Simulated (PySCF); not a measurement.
# CH₉GeNOSi: core binding energies at several levels of theory, part 3 of 3

PySCF 2.14.0. Atoms count from 0. The steps go on from the part before.

### 9 X-ray photoelectron lines: SCAN, X2C

Job settings and geometry (Å):

```
{"job": {"kind": "xps", "basis": "def2-TZVP"}, "charge": 0, "multiplicity": 1}
C      1.732593    -0.350359     0.914295
N      1.303195    -0.239003    -0.459353
Ge     0.247453     1.087594    -1.097425
O     -1.459461     0.888341    -0.585280
Si    -2.232092    -0.363772     0.170836
H      1.055655    -0.948870     1.553642
H      2.739977    -0.795218     0.984469
H      1.798234     0.651833     1.366991
H      1.295454    -1.116284    -0.967755
H      0.708435     2.418161    -0.490889
H      0.259076     1.018516    -2.629680
H     -3.686620    -0.043625     0.246212
H     -2.061864    -1.652132    -0.576790
H     -1.711471    -0.574025     1.560087
```

Level: delta-SCF UKS SCAN, def2-TZVP on the ionised atom, pcseg-1 elsewhere, spin-free X2C.

Log:

```text
ground state, core basis on atom 0 (C), 149 functions
  cycle   1  E = -2557.38261638  |g| = 8.29e-01
  cycle   2  E = -2556.84755744  |g| = 1.79e+00
  cycle   3  E = -2557.50976651  |g| = 2.36e-01
  cycle   4  E = -2557.51994178  |g| = 1.16e-01
  cycle   5  E = -2557.52296877  |g| = 2.60e-02
  cycle   6  E = -2557.52313102  |g| = 6.92e-03
  cycle   7  E = -2557.52314063  |g| = 1.36e-03
  cycle   8  E = -2557.52314152  |g| = 4.38e-04
  E(ground) = -2557.69600217 Eh
hole in C 1s of atom 0
  cycle   1  E = -2546.25238335  |g| = 1.46e+00
  cycle   2  E = -2544.88375206  |g| = 1.95e+00
  cycle   3  E = -2546.53473839  |g| = 7.28e-01
  cycle   4  E = -2546.69891530  |g| = 4.76e-01
  cycle   5  E = -2546.78594672  |g| = 1.07e-01
  cycle   6  E = -2546.78902730  |g| = 6.59e-02
  cycle   7  E = -2546.79081447  |g| = 1.09e-02
  cycle   8  E = -2546.79089280  |g| = 5.09e-03
  cycle   9  E = -2546.79092092  |g| = 2.03e-03
  cycle  10  E = -2546.79092720  |g| = 9.11e-04
  cycle  11  E = -2546.79092937  |g| = 2.36e-04
  E(ion) = -2546.96242840 Eh   <S^2> = 0.7689   hole on atom = 1.000   binding energy = 292.075 eV
ground state, core basis on atom 1 (N), 149 functions
  cycle   1  E = -2557.53644764  |g| = 2.27e-02
  cycle   2  E = -2557.53643950  |g| = 2.32e-02
  cycle   3  E = -2557.53656071  |g| = 4.91e-03
  cycle   4  E = -2557.53656275  |g| = 2.82e-03
  cycle   5  E = -2557.53656461  |g| = 8.07e-04
  cycle   6  E = -2557.53656321  |g| = 3.06e-04
  E(ground) = -2557.70830939 Eh
hole in N 1s of atom 1
  cycle   1  E = -2541.95647518  |g| = 1.81e+00
  cycle   2  E = -2541.18190012  |g| = 1.98e+00
  cycle   3  E = -2542.52228109  |g| = 5.71e-01
  cycle   4  E = -2542.56186702  |g| = 4.73e-01
  cycle   5  E = -2542.64924243  |g| = 7.95e-02
  cycle   6  E = -2542.65182665  |g| = 9.76e-03
  cycle   7  E = -2542.65187299  |g| = 3.93e-03
  cycle   8  E = -2542.65187940  |g| = 1.38e-03
  cycle   9  E = -2542.65188066  |g| = 5.53e-04
  cycle  10  E = -2542.65188444  |g| = 1.82e-04
  E(ion) = -2542.82243135 Eh   <S^2> = 0.7649   hole on atom = 1.000   binding energy = 405.065 eV
ground state, core basis on atom 3 (O), 149 functions
  cycle   1  E = -2557.55412250  |g| = 7.18e-02
  cycle   2  E = -2557.55047508  |g| = 1.56e-01
  cycle   3  E = -2557.55504030  |g| = 1.13e-02
  cycle   4  E = -2557.55506151  |g| = 3.48e-03
  cycle   5  E = -2557.55506712  |g| = 1.48e-03
  cycle   6  E = -2557.55506749  |g| = 2.60e-04
  E(ground) = -2557.72510133 Eh
hole in O 1s of atom 3
  cycle   1  E = -2536.97154111  |g| = 2.15e+00
  cycle   2  E = -2536.11903827  |g| = 2.14e+00
  cycle   3  E = -2537.51918163  |g| = 7.74e-01
  cycle   4  E = -2537.64569164  |g| = 5.39e-01
  cycle   5  E = -2537.78544823  |g| = 1.20e-01
  cycle   6  E = -2537.79229968  |g| = 1.34e-02
  cycle   7  E = -2537.79237439  |g| = 6.73e-03
  cycle   8  E = -2537.79239775  |g| = 1.86e-03
  cycle   9  E = -2537.79240118  |g| = 6.96e-04
  cycle  10  E = -2537.79240293  |g| = 2.11e-04
  E(ion) = -2537.96366252 Eh   <S^2> = 0.7631   hole on atom = 1.000   binding energy = 537.736 eV
ground state, core basis on atom 4 (Si), 151 functions
  cycle   1  E = -2557.55184655  |g| = 1.33e-01
  cycle   2  E = -2557.54150018  |g| = 2.64e-01
  cycle   3  E = -2557.55470411  |g| = 2.55e-02
  cycle   4  E = -2557.55482950  |g| = 6.96e-03
  cycle   5  E = -2557.55483791  |g| = 1.72e-03
  cycle   6  E = -2557.55483738  |g| = 4.01e-04
  E(ground) = -2557.68658542 Eh
hole in Si 1s of atom 4
  cycle   1  E = -2488.59994736  |g| = 2.95e+00
  cycle   2  E = -2487.37799374  |g| = 2.03e+00
  cycle   3  E = -2488.12653143  |g| = 1.58e+00
  cycle   4  E = -2489.40801588  |g| = 4.66e-01
  cycle   5  E = -2489.44444111  |g| = 4.52e-01
  cycle   6  E = -2489.52589000  |g| = 7.56e-02
  cycle   7  E = -2489.52839068  |g| = 2.63e-02
  cycle   8  E = -2489.52869427  |g| = 9.37e-03
  cycle   9  E = -2489.52874332  |g| = 1.63e-03
  cycle  10  E = -2489.52874406  |g| = 4.73e-04
  E(ion) = -2489.66905504 Eh   <S^2> = 0.7520   hole on atom = 1.000   binding energy = 1850.851 eV
hole in Si 2p of atom 4
  cycle   1  E = -2553.27699784  |g| = 1.18e+00
  cycle   2  E = -2551.91891169  |g| = 1.47e+00
  cycle   3  E = -2553.15656632  |g| = 9.06e-01
  cycle   4  E = -2553.55097159  |g| = 2.25e-01
  cycle   5  E = -2553.56899564  |g| = 2.16e-01
  cycle   6  E = -2553.58705294  |g| = 6.48e-02
  cycle   7  E = -2553.58878132  |g| = 1.50e-02
  cycle   8  E = -2553.58888329  |g| = 3.88e-03
  cycle   9  E = -2553.58889633  |g| = 7.66e-04
  cycle  10  E = -2553.58889835  |g| = 3.18e-04
  E(ion) = -2553.73300723 Eh   <S^2> = 0.7513   hole on atom = 1.003   binding energy = 107.582 eV
  2p3/2 = 107.343 eV   2p1/2 = 107.955 eV
```

Run time: 34 s. Hardware: 1 thread of Arm Neoverse V2, shared host; peak memory 0.46 GiB.

The holes in one table. −ε is the ground-state orbital energy:

```csv
hole,stands for,environment,ΔSCF (eV; 2p as the shell's mean),−ε (eV),⟨S²⟩
C1s on C0,C0,methyl carbon bonded to N,292.08,274.3,0.769
N1s on N1,N1,"nitrogen bonded to C, Ge, H",405.07,385.8,0.765
O1s on O3,O3,"oxygen bonded to Ge, Si",537.74,516.1,0.763
Si1s on Si4,Si4,"silicon bonded to O, 3 H",1850.85,1794.6,0.752
Si2p on Si4,Si4,"silicon bonded to O, 3 H",107.55,96.4,0.751
```

With the spin-orbit splitting: Si4 2p3/2 107.34, 2p1/2 107.96 eV. The table gives each 2p level as the mean over the whole 2p shell (two parts 2p3/2, one part 2p1/2), which differs a little from the single hole in the log.

### 10 X-ray photoelectron lines: SCAN, non-relativistic

Same as in step 9 but for these lines:

```diff
@@ -1,2 +1,2 @@
-{"job": {"kind": "xps", "basis": "def2-TZVP"}, "charge": 0, "multiplicity": 1}
+{"job": {"kind": "xps", "x2c": false}, "charge": 0, "multiplicity": 1}
 C      1.732593    -0.350359     0.914295
```

With the program's defaults for keys left out, this is: delta-SCF UKS SCAN, pcX-2 on the ionised atom, pcseg-1 elsewhere, non-relativistic.

Log:

```text
ground state, core basis on atom 0 (C), 163 functions
  cycle   1  E = -2539.51060803  |g| = 8.47e-01
  cycle   2  E = -2538.98657985  |g| = 1.78e+00
  cycle   3  E = -2539.64140055  |g| = 2.44e-01
  cycle   4  E = -2539.65214292  |g| = 1.19e-01
  cycle   5  E = -2539.65530091  |g| = 2.83e-02
  cycle   6  E = -2539.65549581  |g| = 7.17e-03
  cycle   7  E = -2539.65550866  |g| = 1.59e-03
  cycle   8  E = -2539.65550979  |g| = 5.05e-04
  cycle   9  E = -2539.65550915  |g| = 6.58e-05
  E(ground) = -2539.82625811 Eh
hole in C 1s of atom 0
  cycle   1  E = -2528.38655035  |g| = 1.50e+00
  cycle   2  E = -2526.91994076  |g| = 2.12e+00
  cycle   3  E = -2528.71627185  |g| = 6.87e-01
  cycle   4  E = -2528.84013345  |g| = 4.99e-01
  cycle   5  E = -2528.93518865  |g| = 1.13e-01
  cycle   6  E = -2528.93856989  |g| = 6.60e-02
  cycle   7  E = -2528.94032825  |g| = 1.18e-02
  cycle   8  E = -2528.94041423  |g| = 5.31e-03
  cycle   9  E = -2528.94043804  |g| = 2.27e-03
  cycle  10  E = -2528.94044425  |g| = 9.24e-04
  cycle  11  E = -2528.94044640  |g| = 2.53e-04
  E(ion) = -2529.11012382 Eh   <S^2> = 0.7705   hole on atom = 1.000   binding energy = 291.601 eV
ground state, core basis on atom 1 (N), 163 functions
  cycle   1  E = -2539.67006806  |g| = 4.83e-02
  cycle   2  E = -2539.67004297  |g| = 2.42e-02
  cycle   3  E = -2539.67008227  |g| = 2.07e-02
  cycle   4  E = -2539.67016191  |g| = 5.53e-03
  cycle   5  E = -2539.67016869  |g| = 1.08e-03
  cycle   6  E = -2539.67017035  |g| = 4.07e-04
  E(ground) = -2539.83971359 Eh
hole in N 1s of atom 1
  cycle   1  E = -2524.09792457  |g| = 1.87e+00
  cycle   2  E = -2523.28557674  |g| = 2.18e+00
  cycle   3  E = -2524.72235812  |g| = 4.94e-01
  cycle   4  E = -2524.71875276  |g| = 4.86e-01
  cycle   5  E = -2524.81203124  |g| = 7.37e-02
  cycle   6  E = -2524.81415170  |g| = 1.16e-02
  cycle   7  E = -2524.81421331  |g| = 4.63e-03
  cycle   8  E = -2524.81422427  |g| = 1.47e-03
  cycle   9  E = -2524.81422534  |g| = 6.59e-04
  cycle  10  E = -2524.81422432  |g| = 1.79e-04
  E(ion) = -2524.98272056 Eh   <S^2> = 0.7661   hole on atom = 1.000   binding energy = 404.279 eV
ground state, core basis on atom 3 (O), 163 functions
  cycle   1  E = -2539.68845088  |g| = 8.23e-02
  cycle   2  E = -2539.68509875  |g| = 1.51e-01
  cycle   3  E = -2539.68923770  |g| = 2.07e-02
  cycle   4  E = -2539.68930357  |g| = 6.23e-03
  cycle   5  E = -2539.68931305  |g| = 2.46e-03
  cycle   6  E = -2539.68931151  |g| = 3.15e-04
  E(ground) = -2539.85736780 Eh
hole in O 1s of atom 3
  cycle   1  E = -2519.12188219  |g| = 2.23e+00
  cycle   2  E = -2518.24093684  |g| = 2.38e+00
  cycle   3  E = -2519.75560764  |g| = 6.89e-01
  cycle   4  E = -2519.76920019  |g| = 6.19e-01
  cycle   5  E = -2519.96323121  |g| = 9.76e-02
  cycle   6  E = -2519.96779624  |g| = 1.80e-02
  cycle   7  E = -2519.96794391  |g| = 6.30e-03
  cycle   8  E = -2519.96796442  |g| = 1.99e-03
  cycle   9  E = -2519.96796572  |g| = 7.16e-04
  cycle  10  E = -2519.96796597  |g| = 2.20e-04
  E(ion) = -2520.13671749 Eh   <S^2> = 0.7641   hole on atom = 1.000   binding energy = 536.626 eV
ground state, core basis on atom 4 (Si), 174 functions
  cycle   1  E = -2539.69649121  |g| = 1.12e-01
  cycle   2  E = -2539.68912271  |g| = 2.24e-01
  cycle   3  E = -2539.69862445  |g| = 1.71e-02
  cycle   4  E = -2539.69868063  |g| = 7.33e-03
  cycle   5  E = -2539.69868946  |g| = 2.66e-03
  cycle   6  E = -2539.69869090  |g| = 3.46e-04
  E(ground) = -2539.82933488 Eh
hole in Si 1s of atom 4
  cycle   1  E = -2470.93161610  |g| = 4.32e+00
  cycle   2  E = -2469.70157600  |g| = 2.42e+00
  cycle   3  E = -2469.25104046  |g| = 2.20e+00
  cycle   4  E = -2471.78055832  |g| = 6.40e-01
  cycle   5  E = -2471.81746454  |g| = 6.25e-01
  cycle   6  E = -2471.97170018  |g| = 7.99e-02
  cycle   7  E = -2471.97437676  |g| = 4.08e-02
  cycle   8  E = -2471.97513378  |g| = 1.31e-02
  cycle   9  E = -2471.97520826  |g| = 4.34e-03
  cycle  10  E = -2471.97521586  |g| = 8.27e-04
  cycle  11  E = -2471.97521593  |g| = 2.34e-04
  E(ion) = -2472.11321179 Eh   <S^2> = 0.7523   hole on atom = 1.000   binding energy = 1842.650 eV
hole in Si 2p of atom 4
  cycle   1  E = -2535.42482181  |g| = 1.23e+00
  cycle   2  E = -2534.05114685  |g| = 1.55e+00
  cycle   3  E = -2535.31953129  |g| = 9.01e-01
  cycle   4  E = -2535.70846570  |g| = 2.18e-01
  cycle   5  E = -2535.72339332  |g| = 2.12e-01
  cycle   6  E = -2535.74035223  |g| = 6.32e-02
  cycle   7  E = -2535.74198667  |g| = 1.50e-02
  cycle   8  E = -2535.74209204  |g| = 3.85e-03
  cycle   9  E = -2535.74209866  |g| = 8.22e-04
  cycle  10  E = -2535.74209859  |g| = 3.12e-04
  E(ion) = -2535.88390319 Eh   <S^2> = 0.7515   hole on atom = 1.003   binding energy = 107.361 eV
  2p3/2 = 107.123 eV   2p1/2 = 107.741 eV
```

It took 35 s on 1 thread of Arm Neoverse V2, shared host; peak memory 0.57 GiB.

Binding energies by hole, beside the orbital energy of the ground state; the difference holds orbital relaxation and, for a density functional, its self-interaction error:

| hole | stands for | environment | ΔSCF (eV; 2p as the shell's mean) | −ε (eV) | ⟨S²⟩ |
| --- | --- | --- | --- | --- | --- |
| C1s on C0 | C0 | methyl carbon bonded to N | 291.60 | 274.3 | 0.771 |
| N1s on N1 | N1 | nitrogen bonded to C, Ge, H | 404.28 | 385.6 | 0.766 |
| O1s on O3 | O3 | oxygen bonded to Ge, Si | 536.63 | 515.7 | 0.764 |
| Si1s on Si4 | Si4 | silicon bonded to O, 3 H | 1842.65 | 1789.4 | 0.752 |
| Si2p on Si4 | Si4 | silicon bonded to O, 3 H | 107.33 | 96.4 | 0.752 |

With the spin-orbit splitting: Si4 2p3/2 107.12, 2p1/2 107.74 eV. The table gives each 2p level as the mean over the whole 2p shell (two parts 2p3/2, one part 2p1/2), which differs a little from the single hole in the log.

### 11 What came out

This closing draws on all 3 parts.

| quantity | value |
| --- | --- |
| point group | C1 |
| rotational constants (main isotopes) | 3.24, 1.72, 1.22 GHz |
| C1s binding energies, SCAN/pcX-2 | C0 291.70 eV |
| N1s binding energies, SCAN/pcX-2 | N1 404.48 eV |
| O1s binding energies, SCAN/pcX-2 | O3 536.98 eV |
| Si1s binding energies, SCAN/pcX-2 | Si4 1846.98 eV |
| Si2p binding energies, SCAN/pcX-2 | Si4 107.27 eV |
| C1s binding energies, B3LYP/pcX-2 | C0 291.77 eV |
| N1s binding energies, B3LYP/pcX-2 | N1 404.39 eV |
| O1s binding energies, B3LYP/pcX-2 | O3 536.72 eV |
| Si1s binding energies, B3LYP/pcX-2 | Si4 1845.69 eV |
| Si2p binding energies, B3LYP/pcX-2 | Si4 107.29 eV |
| C1s binding energies, PBE0/pcX-2 | C0 291.19 eV |
| N1s binding energies, PBE0/pcX-2 | N1 403.97 eV |
| O1s binding energies, PBE0/pcX-2 | O3 536.25 eV |
| Si1s binding energies, PBE0/pcX-2 | Si4 1844.81 eV |
| Si2p binding energies, PBE0/pcX-2 | Si4 106.92 eV |
| C1s binding energies, PBE/pcX-2 | C0 290.79 eV |
| N1s binding energies, PBE/pcX-2 | N1 403.65 eV |
| O1s binding energies, PBE/pcX-2 | O3 535.96 eV |
| Si1s binding energies, PBE/pcX-2 | Si4 1843.60 eV |
| Si2p binding energies, PBE/pcX-2 | Si4 106.55 eV |
| C1s binding energies, HF/pcX-2 | C0 291.64 eV |
| N1s binding energies, HF/pcX-2 | N1 404.03 eV |
| O1s binding energies, HF/pcX-2 | O3 536.29 eV |
| Si1s binding energies, HF/pcX-2 | Si4 1848.06 eV |
| Si2p binding energies, HF/pcX-2 | Si4 106.86 eV |
| C1s binding energies, SCAN/pcX-1 | C0 291.71 eV |
| N1s binding energies, SCAN/pcX-1 | N1 404.52 eV |
| O1s binding energies, SCAN/pcX-1 | O3 537.13 eV |
| Si1s binding energies, SCAN/pcX-1 | Si4 1847.12 eV |
| Si2p binding energies, SCAN/pcX-1 | Si4 107.51 eV |
| C1s binding energies, SCAN/def2-TZVP | C0 292.08 eV |
| N1s binding energies, SCAN/def2-TZVP | N1 405.07 eV |
| O1s binding energies, SCAN/def2-TZVP | O3 537.74 eV |
| Si1s binding energies, SCAN/def2-TZVP | Si4 1850.85 eV |
| Si2p binding energies, SCAN/def2-TZVP | Si4 107.55 eV |
| C1s binding energies, SCAN/pcX-2, non-relativistic | C0 291.60 eV |
| N1s binding energies, SCAN/pcX-2, non-relativistic | N1 404.28 eV |
| O1s binding energies, SCAN/pcX-2, non-relativistic | O3 536.63 eV |
| Si1s binding energies, SCAN/pcX-2, non-relativistic | Si4 1842.65 eV |
| Si2p binding energies, SCAN/pcX-2, non-relativistic | Si4 107.33 eV |

**Reading.** The optimisation took 24 steps and gained 0.464 eV; among the close pairs (by a distance rule), Ge2–O3 changed most, from 1.679 to 1.793 Å. No frequency check was run at this level, so the end point may be a saddle.
